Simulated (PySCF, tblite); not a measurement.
# C₆H₁₅P: protonation, NMR shifts, part 2 of 3

tblite 0.8.0 and PySCF 2.14.0. Atoms count from 0.

## 8. Infrared spectrum with GFN2-xTB

What the job is given:

```
{"job": {"kind": "ir", "xc": "GFN2-xTB", "basis": "xTB"}, "charge": 1, "multiplicity": 1}
C     -1.622047    -2.265090     0.254820
C     -0.250776    -1.659327     0.548594
P     -0.050753    -0.027265    -0.228612
C      1.656511     0.583798    -0.088535
C      2.646542    -0.334309    -0.803080
C     -1.258380     1.175049     0.406509
C     -1.222615     2.484785    -0.378876
H     -2.422875    -1.690720     0.713707
H     -1.802402    -2.322701    -0.817143
H     -1.667041    -3.274162     0.656248
H     -0.095600    -1.540254     1.625998
H      0.539851    -2.310050     0.163976
H      1.688553     1.586215    -0.525300
H      1.897995     0.671295     0.975845
H      2.365577    -0.475770    -1.845179
H      2.711752    -1.307725    -0.323416
H      3.637216     0.112262    -0.781790
H     -2.249608     0.717984     0.334212
H     -1.041256     1.344408     1.466308
H     -0.281906     3.011670    -0.239927
H     -2.021110     3.137368    -0.035404
H     -1.370363     2.306306    -1.442543
H     -0.311460    -0.186018    -1.576515
```

What it wrote:

```text
mode    cm-1     km/mol
  1      -4.6      0.95
  2      58.2      0.26
  3      58.6      0.26
  4     143.2      0.15
  5     145.4      0.65
  6     146.1      0.63
  7     207.8      0.17
  8     208.4      0.16
  9     234.0      0.02
 10     285.9      0.56
 11     328.3      3.50
 12     328.7      3.51
 13     637.2      1.65
 14     690.1      2.46
 15     690.6      2.37
 16     762.4     50.60
 17     770.2     29.02
 18     770.7     29.41
 19     836.4     54.62
 20     837.0     54.28
 21     989.4      2.01
 22     998.6     24.56
 23     998.8     24.67
 24    1005.3      0.81
 25    1011.2      8.00
 26    1011.3      7.65
 27    1055.2      1.30
 28    1064.6     18.79
 29    1064.7     18.69
 30    1192.9      0.66
 31    1193.0      0.63
 32    1193.8      0.13
 33    1228.4      1.28
 34    1243.9      5.66
 35    1244.0      5.65
 36    1394.7     11.64
 37    1397.8     10.65
 38    1397.9     10.57
 39    1416.9      4.00
 40    1421.4      9.35
 41    1421.4      9.32
 42    1475.1      0.15
 43    1475.8     13.40
 44    1475.8     13.37
 45    1486.3     33.17
 46    1486.5      7.95
 47    1486.6      6.99
 48    2392.2     91.11
 49    2934.0      1.91
 50    2934.4      1.81
 51    2938.2      2.51
 52    2945.6      0.03
 53    2949.3      3.18
 54    2949.8      3.04
 55    3032.4      5.61
 56    3032.9      0.34
 57    3033.1     22.36
 58    3047.3      2.35
 59    3048.3     11.53
 60    3048.3     11.72
 61    3059.9      0.47
 62    3060.5      3.96
 63    3060.8      4.13
ZPE 534.983  H(298)-E 567.456  G(298)-E 441.061 kJ/mol  S 423.93 J/(mol K)
```

The strongest bands and the atoms that carry them (share of the mass-weighted mode):

```
cm⁻¹  km/mol                                  atoms
 762    50.6                                       
 770    29.0             P2 26 %, C1 22 %, H22 13 %
 771    29.4    P2 26 %, C3 19 %, C5 15 %, H22 13 %
 836    54.6                      H22 43 %, P2 12 %
 837    54.3                      H22 43 %, P2 12 %
 999    24.7                     H18 22 %, H22 13 %
1486    33.2  H16 24 %, H15 17 %, H20 13 %, H9 10 %
2392    91.1                               H22 97 %
```

## 9. Optimising the geometry at PBE0-D3(BJ)/def2-SVP

This step treats C₆H₁₆P+, `CC[PH+](CC)CC`.

The job, as its differences from that of step 8:

```diff
@@ -1,2 +1,2 @@
-{"job": {"kind": "ir", "xc": "GFN2-xTB", "basis": "xTB"}, "charge": 1, "multiplicity": 1}
+{"job": {"xc": "PBE0", "basis": "def2-SVP", "d3": "d3bj", "grid": 1, "kind": "geom"}, "charge": 1, "multiplicity": 1}
 C     -1.622047    -2.265090     0.254820
```

What it wrote:

```text
step   0  E = -578.72600024  max force = 0.022269
step   1  E = -578.72844925  max force = 0.004327
step   2  E = -578.72860004  max force = 0.000502
step   3  E = -578.72867328  max force = 0.000650
step   4  E = -578.72870003  max force = 0.000423
step   5  E = -578.72872580  max force = 0.000112
step   6  E = -578.72874924  max force = 0.000300
step   7  E = -578.72875780  max force = 0.000199
optimisation converged
```

Wall time 2 min (1 thread of Arm Neoverse V2, shared host); peak memory 0.81 GiB.

Relaxation path:

```
step  energy from step 0 (eV)  largest force component (eV/Å)
   0                   0.0000                          1.1451
   1                  -0.0666                          0.2225
   2                  -0.0707                          0.0258
   3                  -0.0727                          0.0334
   4                  -0.0735                          0.0218
   5                  -0.0742                          0.0058
   6                  -0.0748                          0.0154
   7                  -0.0750                          0.0102
```

Close pairs (by a distance rule), those that changed most:

```
  bond  before (Å)  after (Å)  change (Å)
P2–H22       1.382      1.414      +0.032
 C0–H7       1.087      1.099      +0.012
C6–H19       1.087      1.099      +0.012
C4–H15       1.087      1.099      +0.012
C4–H16       1.087      1.099      +0.012
 C0–H9       1.087      1.099      +0.012
C6–H20       1.087      1.099      +0.012
C4–H14       1.089      1.100      +0.012
```

The next job starts from the end point, and lists it.

```
                         at the end point                value
  point group (found at 0.08 Å tolerance)                   C3
rotational constants (GHz, main isotopes)  1.843, 1.838, 0.990
```

## 10. Harmonic vibrations (C₆H₁₆P+): PBE0-D3(BJ)/def2-SVP

What the job is given:

```
{"job": {"xc": "PBE0", "basis": "def2-SVP", "d3": "d3bj", "grid": 2, "kind": "hessian"}, "charge": 1, "multiplicity": 1}
C     -1.653858    -2.257464     0.312747
C     -0.257167    -1.662545     0.449385
P     -0.063429    -0.040010    -0.328722
C      1.623916     0.588332    -0.144750
C      2.701486    -0.356120    -0.664456
C     -1.284546     1.143369     0.290051
C     -1.196987     2.524591    -0.348471
H     -2.413114    -1.660942     0.838357
H     -1.956645    -2.359967    -0.740045
H     -1.665260    -3.262481     0.756902
H      0.033935    -1.534672     1.506470
H      0.504267    -2.314201    -0.010269
H      1.648773     1.556138    -0.672423
H      1.754582     0.811101     0.928532
H      2.555726    -0.602223    -1.726883
H      2.744797    -1.293286    -0.091399
H      3.683674     0.127686    -0.571306
H     -2.271162     0.682547     0.117026
H     -1.144531     1.186212     1.384236
H     -0.248891     3.030792    -0.117332
H     -2.006623     3.156634     0.041980
H     -1.312402     2.480563    -1.441747
H     -0.301995    -0.206241    -1.712677
```

What it wrote:

```text
coarse grid: 18064 points
cycle   1  E = -578.6080209877  dE =  5.959e-01  |g| = 4.156e-01  |ddm| = 4.431e+00
cycle   2  E = -578.6032537064  dE =  4.767e-03  |g| = 4.401e-01  |ddm| = 1.046e+00
cycle   3  E = -578.6557186765  dE = -5.246e-02  |g| = 2.462e-02  |ddm| = 5.134e-01
cycle   4  E = -578.6558684175  dE = -1.497e-04  |g| = 4.779e-03  |ddm| = 2.871e-02
cycle   5  E = -578.6558739393  dE = -5.522e-06  |g| = 1.309e-03  |ddm| = 7.060e-03
final grid: 165128 points
cycle   6  E = -578.7287878972  dE = -3.874e-05  |g| = 9.920e-03  |ddm| = 3.716e-02
cycle   7  E = -578.7287819057  dE =  5.992e-06  |g| = 1.108e-02  |ddm| = 1.876e-02
cycle   8  E = -578.7288139054  dE = -3.200e-05  |g| = 2.357e-04  |ddm| = 9.985e-03
cycle   9  E = -578.7288139189  dE = -1.355e-08  |g| = 9.381e-05  |ddm| = 4.464e-04
cycle  10  E = -578.7288139213  dE = -2.404e-09  |g| = 2.543e-05  |ddm| = 1.606e-04
cycle  11  E = -578.7288139215  dE = -1.751e-10  |g| = 5.556e-06  |ddm| = 3.591e-05
cycle  12  E = -578.7288139215  dE = -5.230e-12  |g| = 1.168e-06  |ddm| = 6.300e-06
converged SCF energy = -578.7288139215

mode    cm-1
  1      60.2
  2      81.3
  3      81.6
  4     148.8
  5     149.1
  6     165.3
  7     230.9
  8     231.5
  9     255.3
 10     311.5
 11     368.7
 12     369.0
 13     623.8
 14     686.0
 15     686.3
 16     764.8
 17     765.1
 18     769.1
 19     872.3
 20     872.4
 21     985.7
 22    1002.8
 23    1003.0
 24    1031.3
 25    1058.7
 26    1058.8
 27    1073.4
 28    1084.6
 29    1084.6
 30    1251.1
 31    1251.3
 32    1257.8
 33    1286.7
 34    1290.0
 35    1290.3
 36    1403.6
 37    1404.4
 38    1404.4
 39    1421.7
 40    1424.7
 41    1424.8
 42    1469.1
 43    1469.1
 44    1469.1
 45    1475.5
 46    1475.9
 47    1476.0
 48    2501.6
 49    3071.9
 50    3072.0
 51    3073.0
 52    3074.8
 53    3075.6
 54    3075.7
 55    3135.0
 56    3135.2
 57    3136.4
 58    3173.4
 59    3174.0
 60    3174.1
 61    3180.8
 62    3181.2
 63    3181.3
ZPE 551.701  H(298)-E 582.781  G(298)-E 461.734 kJ/mol  S 405.99 J/(mol K)
```

It took 27 min on 1 thread of Arm Neoverse V2, shared host; peak memory 3 GiB.

Zero-point energy 551.70 kJ/mol (xTB gave 534.98).

## 11. Single point (C6H16P+): wB97X-D3(BJ)/def2-TZVP

Geometry: PBE0-D3(BJ)/def2-SVP.

The job, as its differences from that of step 10:

```diff
@@ -1,2 +1,2 @@
-{"job": {"xc": "PBE0", "basis": "def2-SVP", "d3": "d3bj", "grid": 2, "kind": "hessian"}, "charge": 1, "multiplicity": 1}
+{"job": {"kind": "sp", "xc": "wB97X", "basis": "def2-TZVP", "d3": "d3bj", "grid": 2}, "charge": 1, "multiplicity": 1}
 C     -1.653858    -2.257464     0.312747
```

What it wrote:

```text
coarse grid: 18064 points
cycle   1  E = -579.6654513884  dE =  1.035e+00  |g| = 3.768e-01  |ddm| = 3.148e+00
cycle   2  E = -579.6997363251  dE = -3.428e-02  |g| = 2.143e-01  |ddm| = 6.603e-01
cycle   3  E = -579.7106109805  dE = -1.087e-02  |g| = 4.084e-02  |ddm| = 1.940e-01
cycle   4  E = -579.7110772801  dE = -4.663e-04  |g| = 7.923e-03  |ddm| = 6.928e-02
cycle   5  E = -579.7110946392  dE = -1.736e-05  |g| = 2.761e-03  |ddm| = 1.088e-02
cycle   6  E = -579.7110970396  dE = -2.400e-06  |g| = 4.380e-04  |ddm| = 3.850e-03
final grid: 165128 points
cycle   7  E = -579.6921270111  dE = -6.971e-05  |g| = 3.692e-03  |ddm| = 4.165e-02
cycle   8  E = -579.6921291269  dE = -2.116e-06  |g| = 2.404e-03  |ddm| = 5.002e-03
cycle   9  E = -579.6921303804  dE = -1.254e-06  |g| = 2.484e-04  |ddm| = 1.692e-03
cycle  10  E = -579.6921304066  dE = -2.615e-08  |g| = 4.461e-05  |ddm| = 5.337e-04
cycle  11  E = -579.6921304077  dE = -1.115e-09  |g| = 1.681e-05  |ddm| = 1.151e-04
converged SCF energy = -579.6921304077
```

Wall time 39 s (1 thread of Arm Neoverse V2, shared host); peak memory 1.5 GiB.

## 12. Single point (C₆H₁₅P): wB97X-D3(BJ)/def2-TZVP in cyclohexane

Geometry: PBE0-D3(BJ)/def2-SVP.

What the job is given:

```
{"job": {"kind": "sp", "xc": "wB97X", "basis": "def2-TZVP", "d3": "d3bj", "grid": 2, "solvent": "cyclohexane"}, "charge": 0, "multiplicity": 1}
C     -1.610699    -2.286739     0.322089
C     -0.281439    -1.560226     0.469672
P     -0.125742    -0.072823    -0.637852
C      1.567072     0.507408    -0.128022
C      2.696215    -0.308135    -0.741995
C     -1.162572     1.134283     0.327110
C     -1.226963     2.516198    -0.308024
H     -2.459606    -1.651205     0.619500
H     -1.781643    -2.596669    -0.720505
H     -1.644578    -3.189154     0.952159
H     -0.109424    -1.259318     1.518887
H      0.545233    -2.237701     0.197844
H      1.646945     1.557541    -0.455299
H      1.638821     0.515379     0.974642
H      2.630526    -0.315407    -1.841069
H      2.674838    -1.356229    -0.404348
H      3.680277     0.101558    -0.465720
H     -2.175507     0.701385     0.379923
H     -0.791057     1.193510     1.366080
H     -0.237674     2.999258    -0.338454
H     -1.896872     3.184151     0.255489
H     -1.598047     2.461620    -1.343263
```

What it wrote:

```text
final grid: 159760 points
cycle   1  E = -579.3035907569  dE = -8.992e-05  |g| = 4.772e-03  |ddm| = 5.515e-02
cycle   2  E = -579.3036004690  dE = -9.712e-06  |g| = 2.519e-03  |ddm| = 2.112e-02
cycle   3  E = -579.3036024456  dE = -1.977e-06  |g| = 7.079e-04  |ddm| = 6.510e-03
cycle   4  E = -579.3036028245  dE = -3.788e-07  |g| = 2.517e-04  |ddm| = 6.105e-03
cycle   5  E = -579.3036028601  dE = -3.566e-08  |g| = 5.789e-05  |ddm| = 2.000e-03
cycle   6  E = -579.3036028615  dE = -1.402e-09  |g| = 1.603e-05  |ddm| = 3.289e-04
converged SCF energy = -579.3036028615
```

Run time: 33 s. Hardware: 1 thread of Arm Neoverse V2, shared host; peak memory 1.8 GiB.

## 13. Single point (C₆H₁₆P+): wB97X-D3(BJ)/def2-TZVP in cyclohexane

Geometry: PBE0-D3(BJ)/def2-SVP.

What the job is given:

```
{"job": {"kind": "sp", "xc": "wB97X", "basis": "def2-TZVP", "d3": "d3bj", "grid": 2, "solvent": "cyclohexane"}, "charge": 1, "multiplicity": 1}
C     -1.653858    -2.257464     0.312747
C     -0.257167    -1.662545     0.449385
P     -0.063429    -0.040010    -0.328722
C      1.623916     0.588332    -0.144750
C      2.701486    -0.356120    -0.664456
C     -1.284546     1.143369     0.290051
C     -1.196987     2.524591    -0.348471
H     -2.413114    -1.660942     0.838357
H     -1.956645    -2.359967    -0.740045
H     -1.665260    -3.262481     0.756902
H      0.033935    -1.534672     1.506470
H      0.504267    -2.314201    -0.010269
H      1.648773     1.556138    -0.672423
H      1.754582     0.811101     0.928532
H      2.555726    -0.602223    -1.726883
H      2.744797    -1.293286    -0.091399
H      3.683674     0.127686    -0.571306
H     -2.271162     0.682547     0.117026
H     -1.144531     1.186212     1.384236
H     -0.248891     3.030792    -0.117332
H     -2.006623     3.156634     0.041980
H     -1.312402     2.480563    -1.441747
H     -0.301995    -0.206241    -1.712677
```

What it wrote:

```text
final grid: 165128 points
cycle   1  E = -579.7343420656  dE = -2.837e-04  |g| = 9.825e-03  |ddm| = 1.136e-01
cycle   2  E = -579.7343659794  dE = -2.391e-05  |g| = 5.939e-03  |ddm| = 2.258e-02
cycle   3  E = -579.7343750467  dE = -9.067e-06  |g| = 8.017e-04  |ddm| = 6.038e-03
cycle   4  E = -579.7343754024  dE = -3.557e-07  |g| = 2.867e-04  |ddm| = 3.186e-03
cycle   5  E = -579.7343754346  dE = -3.221e-08  |g| = 8.190e-05  |ddm| = 8.664e-04
cycle   6  E = -579.7343754366  dE = -2.030e-09  |g| = 1.785e-05  |ddm| = 1.417e-04
converged SCF energy = -579.7343754366
```

Wall time 33 s (1 thread of Arm Neoverse V2, shared host); peak memory 1.8 GiB.

## 14. Protonation: wB97X-D3(BJ)/def2-TZVP

This step combines the energies above: geometries from PBE0-D3(BJ)/def2-SVP, zero-point and thermal terms from PBE0-D3(BJ)/def2-SVP.

What the job is given:

```
{"job": {"kind": "pa", "geom": {"xc": "PBE0", "basis": "def2-SVP", "d3": "d3bj", "grid": 1}, "hess": 1, "level": {"xc": "wB97X", "basis": "def2-TZVP", "d3": "d3bj", "solvents": ["cyclohexane"]}}, "charge": 0, "multiplicity": 1}
C     -1.610699    -2.286739     0.322089
C     -0.281439    -1.560226     0.469672
P     -0.125742    -0.072823    -0.637852
C      1.567072     0.507408    -0.128022
C      2.696215    -0.308135    -0.741995
C     -1.162572     1.134283     0.327110
C     -1.226963     2.516198    -0.308024
H     -2.459606    -1.651205     0.619500
H     -1.781643    -2.596669    -0.720505
H     -1.644578    -3.189154     0.952159
H     -0.109424    -1.259318     1.518887
H      0.545233    -2.237701     0.197844
H      1.646945     1.557541    -0.455299
H      1.638821     0.515379     0.974642
H      2.630526    -0.315407    -1.841069
H      2.674838    -1.356229    -0.404348
H      3.680277     0.101558    -0.465720
H     -2.175507     0.701385     0.379923
H     -0.791057     1.193510     1.366080
H     -0.237674     2.999258    -0.338454
H     -1.896872     3.184151     0.255489
H     -1.598047     2.461620    -1.343263
```

Output (the driver's rows laid out field by field):

```text
protonation site by site, wB97X-D3(BJ)/def2-TZVP // PBE0-D3(BJ)/def2-SVP

row 1
  formula                 C6H16P
  charge                  1
  multiplicity            1
  smiles                  CC[PH+](CC)CC
  kept                    yes
  pieces                  1
  point_group             C3
  atom                    2
  element                 P
  electronic              1024.82
  enthalpy                1001.27
  free_energy             969.6
  solution                cyclohexane 1075.77
  share_gas               1.0
  share_solution          cyclohexane 1.0
```

Run time: 56 min. Hardware: 1 thread of Arm Neoverse V2, shared host; peak memory 1.8 GiB.

Energy given off on adding a proton (kJ/mol, gas phase, 298 K for the thermal columns):

```
site        product  electronic  enthalpy  free energy
  P2  CC[PH+](CC)CC      1024.8    1001.3        969.6
```

Free energies in a continuum (kJ/mol, same sign; the bare proton is left unsolvated, so these are no solution acidities or basicities): cyclohexane: P2 1075.8.

## 15. NMR shifts: GIAO PBE0/pcSseg-1

The job, as its differences from that of step 14:

```diff
@@ -1,2 +1,2 @@
-{"job": {"kind": "pa", "geom": {"xc": "PBE0", "basis": "def2-SVP", "d3": "d3bj", "grid": 1}, "hess": 1, "level": {"xc": "wB97X", "basis": "def2-TZVP", "d3": "d3bj", "solvents": ["cyclohexane"]}}, "charge": 0, "multiplicity": 1}
+{"job": {"kind": "nmr", "xc": "PBE0", "basis": "pcSseg-1", "pop": false}, "charge": 0, "multiplicity": 1}
 C     -1.610699    -2.286739     0.322089
```

Level: GIAO PBE0/pcSseg-1 NMR shielding, non-relativistic, gas phase.

What it wrote:

```text
coarse grid: 17440 points
cycle   1  E = -578.4545024260  dE =  2.798e-01  |g| = 4.553e-01  |ddm| = 3.953e+00
cycle   2  E = -578.4428466334  dE =  1.166e-02  |g| = 5.113e-01  |ddm| = 8.453e-01
cycle   3  E = -578.5115215738  dE = -6.867e-02  |g| = 2.633e-02  |ddm| = 4.353e-01
cycle   4  E = -578.5116467529  dE = -1.252e-04  |g| = 1.517e-02  |ddm| = 5.779e-02
cycle   5  E = -578.5117052922  dE = -5.854e-05  |g| = 3.292e-03  |ddm| = 2.019e-02
cycle   6  E = -578.5117075879  dE = -2.296e-06  |g| = 5.521e-04  |ddm| = 2.596e-03
final grid: 159760 points
cycle   7  E = -578.5557522745  dE = -4.518e-05  |g| = 1.048e-02  |ddm| = 3.974e-02
cycle   8  E = -578.5557412743  dE =  1.100e-05  |g| = 1.246e-02  |ddm| = 1.843e-02
cycle   9  E = -578.5557808002  dE = -3.953e-05  |g| = 3.742e-04  |ddm| = 1.037e-02
cycle  10  E = -578.5557808266  dE = -2.645e-08  |g| = 1.991e-04  |ddm| = 6.825e-04
cycle  11  E = -578.5557808365  dE = -9.849e-09  |g| = 3.207e-05  |ddm| = 2.125e-04
cycle  12  E = -578.5557808367  dE = -2.341e-10  |g| = 8.613e-06  |ddm| = 4.299e-05
converged SCF energy = -578.5557808367

GIAO shielding tensors (ppm)
atom      isotropic    diamagn.    paramagn.     s11        s22        s33       span
  0 C      172.700     245.785     -73.084    160.857    170.993    186.251     25.394
  1 C      159.178     255.822     -96.645    142.066    162.300    173.166     31.100
  2 P      350.486     969.763    -619.277    347.174    347.507    356.777      9.603
  3 C      159.255     255.829     -96.574    142.216    162.349    173.200     30.983
  4 C      172.691     245.781     -73.090    160.797    170.998    186.277     25.480
  5 C      159.237     255.819     -96.582    142.167    162.352    173.192     31.024
  6 C      172.708     245.807     -73.099    160.840    170.994    186.290     25.449
  7 H       30.352      30.459      -0.107     24.821     30.387     35.849     11.028
  8 H       30.301      29.390       0.911     25.781     28.310     36.812     11.032
  9 H       29.962      27.594       2.368     24.838     27.028     38.019     13.181
 10 H       30.462      34.511      -4.049     26.422     30.017     34.948      8.526
 11 H       29.857      33.811      -3.953     23.633     30.704     35.234     11.601
 12 H       29.857      33.817      -3.960     23.615     30.719     35.239     11.624
 13 H       30.463      34.508      -4.045     26.427     30.011     34.952      8.525
 14 H       30.303      29.398       0.906     25.778     28.325     36.807     11.028
 15 H       30.350      30.454      -0.104     24.829     30.361     35.861     11.032
 16 H       29.960      27.595       2.365     24.834     27.029     38.016     13.182
 17 H       29.856      33.796      -3.940     23.630     30.687     35.250     11.620
 18 H       30.464      34.503      -4.038     26.428     30.010     34.955      8.527
 19 H       30.349      30.463      -0.114     24.821     30.377     35.850     11.029
 20 H       29.960      27.591       2.369     24.836     27.025     38.019     13.183
 21 H       30.304      29.402       0.902     25.778     28.329     36.805     11.027
```

Run time: 29 s. Hardware: 1 thread of Arm Neoverse V2, shared host; peak memory 1.1 GiB.

The references, computed at this level on geometries of the same kind, shield at (ppm): $^{1}$H TMS 31.27, $^{13}$C TMS 184.4, $^{31}$P H3PO4 310.1. Their shielding less the atom's gives the shift. The references are single molecules in the gas phase, so shifts against H2O, NH3, PH3, H3PO4 or CFCl3 are not on the usual liquid scales and can be off by tens of ppm. Atoms listed in one row are averaged.

```
                          atoms                         environment  σ (ppm)  δ (ppm)  δ scaled to CDCl3
                     C1, C3, C5                 sp3 CH2 bonded to P    159.2     25.2               24.0
                     C0, C4, C6                       methyl carbon    172.7     11.7               10.9
   H10, H11, H12, H13, H17, H18  hydrogen on an sp3 CH2 bonded to P    30.16     1.11               1.27
H7, H8, H9, H14, H15 and 4 more         hydrogen on a methyl carbon    30.20     1.06               1.22
                             P2            phosphorus bonded to 3 C    350.5    -40.4                  –
```

The scaled column applies a straight-line fit of computed shieldings to shifts measured in CDCl3 (root-mean-square error 0.21 ppm for H, 2.0 ppm for C).

## 16. Spectra of the species

The job, as its differences from that of step 15:

```diff
@@ -1,2 +1,2 @@
-{"job": {"kind": "nmr", "xc": "PBE0", "basis": "pcSseg-1", "pop": false}, "charge": 0, "multiplicity": 1}
+{"job": {"kind": "pa", "geom": {"xc": "PBE0", "basis": "def2-SVP", "d3": "d3bj", "grid": 1}, "hess": 1, "level": {"xc": "wB97X", "basis": "def2-TZVP", "d3": "d3bj", "solvents": ["cyclohexane"]}, "spectra": true}, "charge": 0, "multiplicity": 1}
 C     -1.610699    -2.286739     0.322089
```

What it wrote:

```text
nmr CCP(CC)CC +0: GIAO PBE0/pcSseg-1 NMR shielding, non-relativistic, gas phase
```

Run time: 29 s. Hardware: 1 thread of Arm Neoverse V2, shared host; peak memory 1.1 GiB.

This step only lists the spectra that were run on the species above.

(Part 2 of 3 ends here.)
